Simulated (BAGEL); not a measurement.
# CH7NOSi (SMILES OCN[SiH3]): HF/STO-3G (density fitting with cc-pvqz-jkfit)

What is the vertical singlet–triplet gap of CH7NOSi at HF/STO-3G (density fitting with cc-pvqz-jkfit)? 

The results are computed with BAGEL 1.2.2.

### Step 1. The structure to begin with

CH7NOSi has 11 atoms, charge 0, and is taken as a singlet. As SMILES, `OCN[SiH3]`. The coordinates come from a PBE0-D4/def2-TZVP relaxation. This is one conformer, not always the lowest.

Bond lengths: O1–C2 1.405 Å, C2–N3 1.432 Å, N3–Si4 1.720 Å, O1–H5 0.962 Å, C2–H6 1.095 Å, C2–H7 1.100 Å, N3–H8 1.009 Å, Si4–H9 1.487 Å, Si4–H10 1.492 Å, Si4–H11 1.485 Å. Some angles: O1–C2–N3 112.6°, C2–N3–Si4 124.6°, O1–C2–H6 104.7°, O1–C2–H7 111.2°, N3–C2–H6 112.6°, N3–C2–H7 107.8°, C2–O1–H5 107.2°, C2–N3–H8 113.6°, Si4–N3–H8 119.4°, N3–Si4–H9 108.0°.

### Step 2. The energy at HF/STO-3G (density fitting with cc-pvqz-jkfit)

File calc.json:

```json
{ "bagel" : [

{
  "title" : "molecule",
  "basis" : "sto-3g",
  "df_basis" : "cc-pvqz-jkfit",
  "angstrom" : "true",
  "geometry" : [
    { "atom" : "O", "xyz" : [   -1.208000,    1.808500,   -0.668400 ] },
    { "atom" : "C", "xyz" : [   -0.009800,    1.197800,   -0.260600 ] },
    { "atom" : "N", "xyz" : [    0.021500,   -0.204300,   -0.552200 ] },
    { "atom" : "Si", "xyz" : [    0.472500,   -1.425900,    0.571200 ] },
    { "atom" : "H", "xyz" : [   -1.930700,    1.291100,   -0.299300 ] },
    { "atom" : "H", "xyz" : [    0.776900,    1.753100,   -0.781300 ] },
    { "atom" : "H", "xyz" : [    0.150800,    1.320600,    0.820400 ] },
    { "atom" : "H", "xyz" : [    0.033200,   -0.410500,   -1.539700 ] },
    { "atom" : "H", "xyz" : [   -0.212700,   -1.140500,    1.860100 ] },
    { "atom" : "H", "xyz" : [    1.934400,   -1.515500,    0.858100 ] },
    { "atom" : "H", "xyz" : [    0.037100,   -2.731600,    0.012700 ] }
  ]
},
{
  "title" : "hf"
},
{
  "title" : "print",
  "file" : "orbitals.molden",
  "orbitals" : "true"
}

]}
```

The run is started by

```sh
$ BAGEL_NUM_THREADS=1 BAGEL calc.json > calc.out
```

The log of the run:

```text
* using 1 threads per process

  ===============================================================
  ===============================================================

  *** Geometry ***

  { "atom" : "O", "xyz" : [     -2.282789,      3.417570,     -1.263093 ] },
  { "atom" : "C", "xyz" : [     -0.018519,      2.263514,     -0.492463 ] },
  { "atom" : "N", "xyz" : [      0.040629,     -0.386071,     -1.043507 ] },
  { "atom" : "Si", "xyz" : [      0.892896,     -2.694560,      1.079412 ] },
  { "atom" : "H", "xyz" : [     -3.648494,      2.439825,     -0.565595 ] },
  { "atom" : "H", "xyz" : [      1.468128,      3.312879,     -1.476443 ] },
  { "atom" : "H", "xyz" : [      0.284971,      2.495572,      1.550331 ] },
  { "atom" : "H", "xyz" : [      0.062739,     -0.775733,     -2.909611 ] },
  { "atom" : "H", "xyz" : [     -0.401945,     -2.155233,      3.515080 ] },
  { "atom" : "H", "xyz" : [      3.655486,     -2.863880,      1.621574 ] },
  { "atom" : "H", "xyz" : [      0.070109,     -5.161976,      0.024000 ] },

  Number of auxiliary basis functions:      823

  Since a DF basis is specified, we compute 2- and 3-index integrals:
    o Being stored without compression. Storage requirement is 0.006 GB

  Number of basis functions:       31
  Number of electrons      :       42

    * METHOD: MOLECULE                             0.45

  *** RHF ***

  === Nuclear Repulsion ===
   173.7281603865

      * DIIS with orbital gradients will be used.

  === RHF iteration (sto-3g) ===
      0       -454.58162145          0.01534211           0.03
      1       -454.65171005          0.00352289           0.03
      2       -454.65550228          0.00071283           0.03
      3       -454.65579022          0.00008468           0.03
      4       -454.65579463          0.00002250           0.03
      5       -454.65579500          0.00000322           0.03
      6       -454.65579501          0.00000099           0.03
      7       -454.65579501          0.00000034           0.03
      8       -454.65579501          0.00000006           0.03
      9       -454.65579501          0.00000001           0.03
     10       -454.65579501          0.00000000           0.03
    * SCF iteration converged.

    * Permanent dipole moment:
           (   -0.179002,     0.543049,    -0.205987) a.u.

    * METHOD: HF                                   0.37

    * METHOD: PRINT                                0.00

  ===============================================================
```

Wall time 1.1 s (1 thread of Intel Xeon 6975P-C (Granite Rapids), shared host); peak memory 0.082 GiB.

### Step 3. The triplet, same level

File input.json:

```json
{ "bagel" : [

{
  "title" : "molecule",
  "basis" : "sto-3g",
  "df_basis" : "cc-pvqz-jkfit",
  "angstrom" : "true",
  "geometry" : [
    { "atom" : "O", "xyz" : [      -1.208000,       1.808500,      -0.668400 ] },
    { "atom" : "C", "xyz" : [      -0.009800,       1.197800,      -0.260600 ] },
    { "atom" : "N", "xyz" : [       0.021500,      -0.204300,      -0.552200 ] },
    { "atom" : "Si", "xyz" : [       0.472500,      -1.425900,       0.571200 ] },
    { "atom" : "H", "xyz" : [      -1.930700,       1.291100,      -0.299300 ] },
    { "atom" : "H", "xyz" : [       0.776900,       1.753100,      -0.781300 ] },
    { "atom" : "H", "xyz" : [       0.150800,       1.320600,       0.820400 ] },
    { "atom" : "H", "xyz" : [       0.033200,      -0.410500,      -1.539700 ] },
    { "atom" : "H", "xyz" : [      -0.212700,      -1.140500,       1.860100 ] },
    { "atom" : "H", "xyz" : [       1.934400,      -1.515500,       0.858100 ] },
    { "atom" : "H", "xyz" : [       0.037100,      -2.731600,       0.012700 ] }
  ]
},

{
  "title" : "uhf",
  "charge" : 0,
  "nopen" : 2
},

{
  "title" : "print",
  "file" : "orbitals.molden",
  "orbitals" : "true"
}

]}
```

The run is started by

```sh
$ BAGEL_NUM_THREADS=1 BAGEL input.json > input.out
```

The log of the run:

```text
* using 1 threads per process

  ===============================================================
  ===============================================================

  *** Geometry ***

  { "atom" : "O", "xyz" : [     -2.282789,      3.417570,     -1.263093 ] },
  { "atom" : "C", "xyz" : [     -0.018519,      2.263514,     -0.492463 ] },
  { "atom" : "N", "xyz" : [      0.040629,     -0.386071,     -1.043507 ] },
  { "atom" : "Si", "xyz" : [      0.892896,     -2.694560,      1.079412 ] },
  { "atom" : "H", "xyz" : [     -3.648494,      2.439825,     -0.565595 ] },
  { "atom" : "H", "xyz" : [      1.468128,      3.312879,     -1.476443 ] },
  { "atom" : "H", "xyz" : [      0.284971,      2.495572,      1.550331 ] },
  { "atom" : "H", "xyz" : [      0.062739,     -0.775733,     -2.909611 ] },
  { "atom" : "H", "xyz" : [     -0.401945,     -2.155233,      3.515080 ] },
  { "atom" : "H", "xyz" : [      3.655486,     -2.863880,      1.621574 ] },
  { "atom" : "H", "xyz" : [      0.070109,     -5.161976,      0.024000 ] },

  Number of auxiliary basis functions:      823

  Since a DF basis is specified, we compute 2- and 3-index integrals:
    o Being stored without compression. Storage requirement is 0.006 GB

  Number of basis functions:       31
  Number of electrons      :       42

    * METHOD: MOLECULE                             0.46

  *** Open-shell HF ***

  === Nuclear Repulsion ===
   173.7281603865

      * DIIS with orbital gradients will be used.

  === UHF iteration (sto-3g) ===
      0       -454.18695490          0.02897317           0.06
      1       -454.28633944          0.00942560           0.06
      2       -454.30467821          0.00334492           0.06
      3       -454.30975124          0.00171067           0.06
      4       -454.31304810          0.00051768           0.06
      5       -454.31387893          0.00023049           0.06
      6       -454.31414009          0.00007839           0.06
      7       -454.31418241          0.00003875           0.05
      8       -454.31419247          0.00001719           0.06
      9       -454.31419376          0.00000647           0.05
     10       -454.31419384          0.00000349           0.06
     11       -454.31419387          0.00000185           0.05
     12       -454.31419388          0.00000067           0.06
     13       -454.31419389          0.00000037           0.06
     14       -454.31419389          0.00000021           0.05
     15       -454.31419389          0.00000012           0.06
     16       -454.31419389          0.00000005           0.05
     17       -454.31419389          0.00000002           0.05
     18       -454.31419389          0.00000001           0.06
    * SCF iteration converged.

    * S^2 (UHF) is 2.0068

    * Permanent dipole moment:
           (    0.389312,    -0.547327,     0.619160) a.u.

    * METHOD: UHF                                  1.14

    * METHOD: PRINT                                0.00

  ===============================================================
```

It took 1.9 s on 1 thread of Intel Xeon 6975P-C (Granite Rapids), shared host; peak memory 0.083 GiB.

### Step 4. What came out

At HF/STO-3G (density fitting with cc-pvqz-jkfit):

| quantity | value |
| --- | --- |
| singlet: total energy | -454.65580 Eh |
| singlet: dipole moment | 1.54 D |
| singlet: HOMO energy | -7.91 eV |
| singlet: LUMO energy | 13.22 eV |
| singlet: HOMO–LUMO gap | 21.13 eV |
| triplet: total energy | -454.31419 Eh |
| triplet: dipole moment | 2.32 D |
| triplet: ⟨S²⟩ | 2.007 |
| vertical energy of the triplet above the singlet | 9.295 eV |

What this shows: At this shape the triplet lies 9.30 eV (214 kcal/mol) above the singlet. In a minimal basis such a difference can be off by several eV, whatever the method.
